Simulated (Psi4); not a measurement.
# One shape, several levels: B2NH2OF (SMILES OB1NB1F)

Wanted: a comparison of 6 runs (B2PLYP/def2-SVP, CAM-B3LYP/def2-SVP, PBE0/def2-SVP, SVWN5/def2-SVP, TPSS/def2-SVP, wB97M-V/def2-SVP) of B2NH2OF. 

Program for the calculation: Psi4 1.11.

3 further runs of the same task are left out: 3 set aside as unsound or not needed.

## 1. The molecule

The species is B2NH2OF (7 atoms), meant as a singlet with charge 0. SMILES: `OB1NB1F`. The O1–H6 distance was set to 2.110 Å, away from the relaxed value. At this shape a bond of the SMILES string is far longer than usual.

Bond lengths: O1–B2 1.347 Å, B2–N3 1.423 Å, B2–B4 1.598 Å, N3–B4 1.403 Å, B4–F5 1.317 Å, N3–H7 1.012 Å. Angles: O1–B2–N3 134.0°, O1–B2–B4 171.0°, N3–B2–B4 55.0°, B2–N3–B4 68.8°, B2–B4–N3 56.2°, B2–B4–F5 168.4°, N3–B4–F5 135.4°, B2–N3–H7 144.6°, B4–N3–H7 146.6°.

## 2. The energy at B2PLYP/def2-SVP (density fitting for correlation) (run 1)

The input, b2fh2no.xyz:

```xyz
7
B2FH2NO
O     -0.613464    -0.764154     1.325740
B      0.284236    -0.790354     0.321840
N      1.295436    -1.708754    -0.077160
B      1.250236    -0.600854    -0.936460
F      1.913236    -0.216454    -2.007660
H     -1.829400     0.960200     1.293400
H      1.740436    -2.590954     0.140540
```

The input, calc.py:

```python
import psi4

psi4.set_memory('2200 MB')
psi4.set_num_threads(1)
psi4.set_output_file('run.log', False)

with open('b2fh2no.xyz') as f:
    atoms = ''.join(f.readlines()[2:])
m = psi4.geometry('0 1\n' + atoms + 'symmetry c1\nno_reorient\nno_com')

options = {'puream': True, 'e_convergence': 1e-09, 'd_convergence': 1e-08, 'scf_type': 'pk', 'dft_radial_points': 99, 'dft_spherical_points': 590, 'num_frozen_docc': 5}
psi4.set_options(options)

e, wfn = psi4.energy('b2plyp/def2-SVP', return_wfn=True)
print(f'b2plyp/def2-SVP energy: {e:.10f} Eh')
```

The run is started by

```console
$ python calc.py
```

run.log:

```text
[...]
  Running in c1 symmetry.
[...]
  Nuclear repulsion =  131.804442877948787
[...]
  Multiplicity = 1
[...]
  Nalpha       = 18
  Nbeta        = 18
[...]
    Number of basis functions: 80
[...]
   @RKS iter   1:  -279.52835308857817   -4.80599e-01   1.05280e-02 DIIS/ADIIS
[...]
   @RKS iter  15:  -279.94475672594098   -3.18323e-12   3.45293e-09 DIIS
[...]
  @RKS Final Energy:  -279.94475672594098
   => Energetics <=
    Nuclear Repulsion Energy =            131.8044428779487873
    One-Electron Energy =                -646.0439158966953528
    Two-Electron Energy =                 250.9079234978916020
    DFT Exchange-Correlation Energy =     -16.6132072050859811
    Empirical Dispersion Energy =           0.0000000000000000
    VV10 Nonlocal Energy =                  0.0000000000000000
    Total Energy =                       -279.9447567259409766
[...]
 Multipole Moments:
 ------------------------------------------------------------------------------------
     Multipole            Electronic (a.u.)      Nuclear  (a.u.)        Total (a.u.)
 ------------------------------------------------------------------------------------
 L = 1.  Multiply by 2.5417464519 to convert [e a0] to [Debye]
 Dipole X            :        -54.7368228           54.7318732           -0.0049496
 Dipole Y            :         53.9623473          -54.0639117           -0.1015644
 Dipole Z            :         18.3087457          -18.2213062            0.0874395
 Magnitude           :                                                    0.1341100
[...]
```

On the terminal:

```text
b2plyp/def2-SVP energy: -280.1993938310 Eh
```

Run time: 11 s. Hardware: 1 thread of AMD EPYC 9B14 (Zen 4), shared host; peak memory 1 GiB.

## 3. The energy at CAM-B3LYP/def2-SVP (run 2)

The input, job.inp:

```
memory 2200 mb

molecule {
  O     -1.15927895    -1.44404178     2.50528551
  B      0.53712819    -1.49355260     0.60818946
  N      2.44801925    -3.22907707    -0.14581127
  B      2.36260363    -1.13544950    -1.76965293
  F      3.61549205    -0.40903878    -3.79392755
  H     -3.45706497     1.81451502     2.44417177
  H      3.28894738    -4.89619346     0.26558211
  units au
  symmetry c1
  no_reorient
  no_com
}

set basis def2-SVP
set puream true
set e_convergence 1e-09
set d_convergence 1e-08
set scf_type pk
set dft_radial_points 99
set dft_spherical_points 590

E, wfn = energy('cam-b3lyp', return_wfn=True)
print_variables()
```

The run is started by

```console
$ psi4 -n 1 job.inp job.out
```

job.out:

```text
[...]
  Running in c1 symmetry.
[...]
  Nuclear repulsion =  131.804443002147195
[...]
  Multiplicity = 1
[...]
  Nalpha       = 18
  Nbeta        = 18
[...]
    Number of basis functions: 80
[...]
   @RKS iter   1:  -279.84899994614034   -3.96478e-01   1.15360e-02 ADIIS/DIIS
[...]
   @RKS iter  14:  -280.32919697841737   -5.17844e-11   7.93402e-09 DIIS
[...]
  @RKS Final Energy:  -280.32919697841737
   => Energetics <=
    Nuclear Repulsion Energy =            131.8044430021471953
    One-Electron Energy =                -646.1079240946871778
    Two-Electron Energy =                 259.4081309800861277
    DFT Exchange-Correlation Energy =     -25.4338468659634707
    Empirical Dispersion Energy =           0.0000000000000000
    VV10 Nonlocal Energy =                  0.0000000000000000
    Total Energy =                       -280.3291969784173148
[...]
 Multipole Moments:
 ------------------------------------------------------------------------------------
     Multipole            Electronic (a.u.)      Nuclear  (a.u.)        Total (a.u.)
 ------------------------------------------------------------------------------------
 L = 1.  Multiply by 2.5417464519 to convert [e a0] to [Debye]
 Dipole X            :        -54.6820916           54.7318731            0.0497815
 Dipole Y            :         53.9251145          -54.0639117           -0.1387972
 Dipole Z            :         18.2770541          -18.2213062            0.0557479
 Magnitude           :                                                    0.1576410
[...]
```

It took 14 s on 1 thread of AMD EPYC 9B14 (Zen 4), shared host; peak memory 1 GiB.

Run 3 isn't shown in full; the table further down has it.

## 4. Energy and forces at SVWN5/def2-SVP (run 4)

The input, b2fh2no.inp:

```
memory 2.2 GB

molecule mol {
  O     -1.15927895    -1.44404178     2.50528551
  B      0.53712819    -1.49355260     0.60818946
  N      2.44801925    -3.22907707    -0.14581127
  B      2.36260363    -1.13544950    -1.76965293
  F      3.61549205    -0.40903878    -3.79392755
  H     -3.45706497     1.81451502     2.44417177
  H      3.28894738    -4.89619346     0.26558211
  units au
  symmetry c1
  no_reorient
  no_com
}

set {
  basis                def2-SVP
  reference            rks
  puream               true
  e_convergence        1e-09
  d_convergence        1e-08
  scf_type             pk
  dft_radial_points    99
  dft_spherical_points 590
}

result, w = gradient("scf", dft_functional={"name": "SVWN5", "x_functionals": {"LDA_X": {}}, "c_functionals": {"LDA_C_VWN": {}}}, return_wfn=True)
oeprop(w, "MAYER_INDICES", "WIBERG_LOWDIN_INDICES", "DIPOLE")
print_variables()
```

The run is started by

```console
$ psi4 b2fh2no.inp b2fh2no.out -n 1
```

b2fh2no.out:

```text
[...]
  Running in c1 symmetry.
[...]
  Nuclear repulsion =  131.804443002147195
[...]
  Multiplicity = 1
[...]
  Nalpha       = 18
  Nbeta        = 18
[...]
    Number of basis functions: 80
[...]
   @RKS iter   1:  -277.60232306819404    2.02049e-01   1.36898e-02 DIIS/ADIIS
[...]
   @RKS iter  20:  -278.31073164367228   -1.98952e-12   4.25985e-09 DIIS
[...]
  @RKS Final Energy:  -278.31073164367228
   => Energetics <=
    Nuclear Repulsion Energy =            131.8044430021471953
    One-Electron Energy =                -645.7651075650557004
    Two-Electron Energy =                 268.1168933101017728
    DFT Exchange-Correlation Energy =     -32.4669603908655731
    Empirical Dispersion Energy =           0.0000000000000000
    VV10 Nonlocal Energy =                  0.0000000000000000
    Total Energy =                       -278.3107316436722840
[...]
  -Total Gradient:
     Atom            X                  Y                   Z
    ------   -----------------  -----------------  -----------------
       1       -0.007975008278    -0.033487985597     0.036749923623
       2        0.055987227404    -0.005036421863    -0.059804446808
       3       -0.005138990235    -0.021004098942     0.023164856296
       4       -0.020193054766     0.015704375283     0.010064516773
       5        0.004635042478    -0.001782671489    -0.003776920139
       6       -0.024326803052     0.033989951249    -0.000239838627
       7       -0.002995159385     0.011615216327    -0.006149808468
[...]
```

Run time: 13 s. Hardware: 1 thread of AMD EPYC 9B14 (Zen 4), shared host; peak memory 0.48 GiB.

Run 5 isn't shown in full; the table further down has it.

## 5. The energy at wB97M-V/def2-SVP (run 6)

The input, input.in:

```
memory 2200 MB

molecule {
  O     -0.613464    -0.764154     1.325740
  B      0.284236    -0.790354     0.321840
  N      1.295436    -1.708754    -0.077160
  B      1.250236    -0.600854    -0.936460
  F      1.913236    -0.216454    -2.007660
  H     -1.829400     0.960200     1.293400
  H      1.740436    -2.590954     0.140540
  units angstrom
  symmetry c1
}

set basis def2-SVP
set puream true
set e_convergence 1e-09
set d_convergence 1e-08
set scf_type pk
set dft_radial_points 99
set dft_spherical_points 590

energy_value, wavefunction = energy('wb97m-v', return_wfn=True)
```

The run is started by

```console
$ psi4 -i input.in -o input.out -n 1
```

input.out:

```text
[...]
  Running in c1 symmetry.
[...]
  Nuclear repulsion =  131.804442877948787
[...]
  Multiplicity = 1
[...]
  Nalpha       = 18
  Nbeta        = 18
[...]
    Number of basis functions: 80
[...]
   @RKS iter   1:  -279.93870365887375   -5.93288e-01   1.04650e-02 DIIS/ADIIS
[...]
   @RKS iter  15:  -280.34788435696390   -2.07478e-11   9.94578e-09 DIIS
[...]
  @RKS Final Energy:  -280.34788435696390
   => Energetics <=
    Nuclear Repulsion Energy =            131.8044428779487873
    One-Electron Energy =                -645.9469958790667761
    Two-Electron Energy =                 258.5818830707008829
    DFT Exchange-Correlation Energy =     -24.9339252519165058
    Empirical Dispersion Energy =           0.0000000000000000
    VV10 Nonlocal Energy =                  0.1467108253697715
    Total Energy =                       -280.3478843569638457
[...]
 Multipole Moments:
 ------------------------------------------------------------------------------------
     Multipole            Electronic (a.u.)      Nuclear  (a.u.)        Total (a.u.)
 ------------------------------------------------------------------------------------
 L = 1.  Multiply by 2.5417464519 to convert [e a0] to [Debye]
 Dipole X            :          2.5176702           -2.5385242           -0.0208540
 Dipole Y            :          0.6659371           -0.7595960           -0.0936589
 Dipole Z            :         -3.4204961            3.5197250            0.0992289
 Magnitude           :                                                    0.1380335
[...]
```

Wall time 2.1 min (1 thread of AMD EPYC 9B14 (Zen 4), shared host); peak memory 1.2 GiB.

## 6. The series

```
run                                              level  fitting correlation  frozen core orbitals  energy (Eh)  HOMO energy (eV)  LUMO energy (eV)  HOMO–LUMO gap (eV)  wall time
  1  B2PLYP/def2-SVP (density fitting for correlation)      density fitting                     5  -280.199394             -8.10             -3.82                4.28       11 s
  2                                 CAM-B3LYP/def2-SVP                    –                     0  -280.329197             -8.37             -3.87                4.50       14 s
  3                                      PBE0/def2-SVP                    –                     0  -280.134738             -7.21             -4.81                2.40       16 s
  4                                     SVWN5/def2-SVP                    –                     0  -278.310732             -6.22             -5.38                0.84       13 s
  5                                      TPSS/def2-SVP                    –                     0  -280.495321             -6.32             -5.38                0.94       42 s
  6                                   wB97M-V/def2-SVP                    –                     0  -280.347884             -9.07             -2.92                6.15    2.1 min
```

## 7. What came out

```
            quantity          value
 run 6: total energy  -280.34788 Eh
run 6: dipole moment         0.35 D
  run 6: HOMO energy       -9.07 eV
  run 6: LUMO energy       -2.92 eV
run 6: HOMO–LUMO gap        6.15 eV
```

Over runs 2, 3, 4, 5, 6 the dipole moment (its size) runs from 0.35 D (wB97M-V/def2-SVP) to 1.39 D (TPSS/def2-SVP). The HOMO–LUMO gap runs from 0.84 eV (SVWN5/def2-SVP) to 6.15 eV (wB97M-V/def2-SVP). Totals of different functionals can't be ranked against each other. All runs together took 3.7 min, the longest 2.1 min.
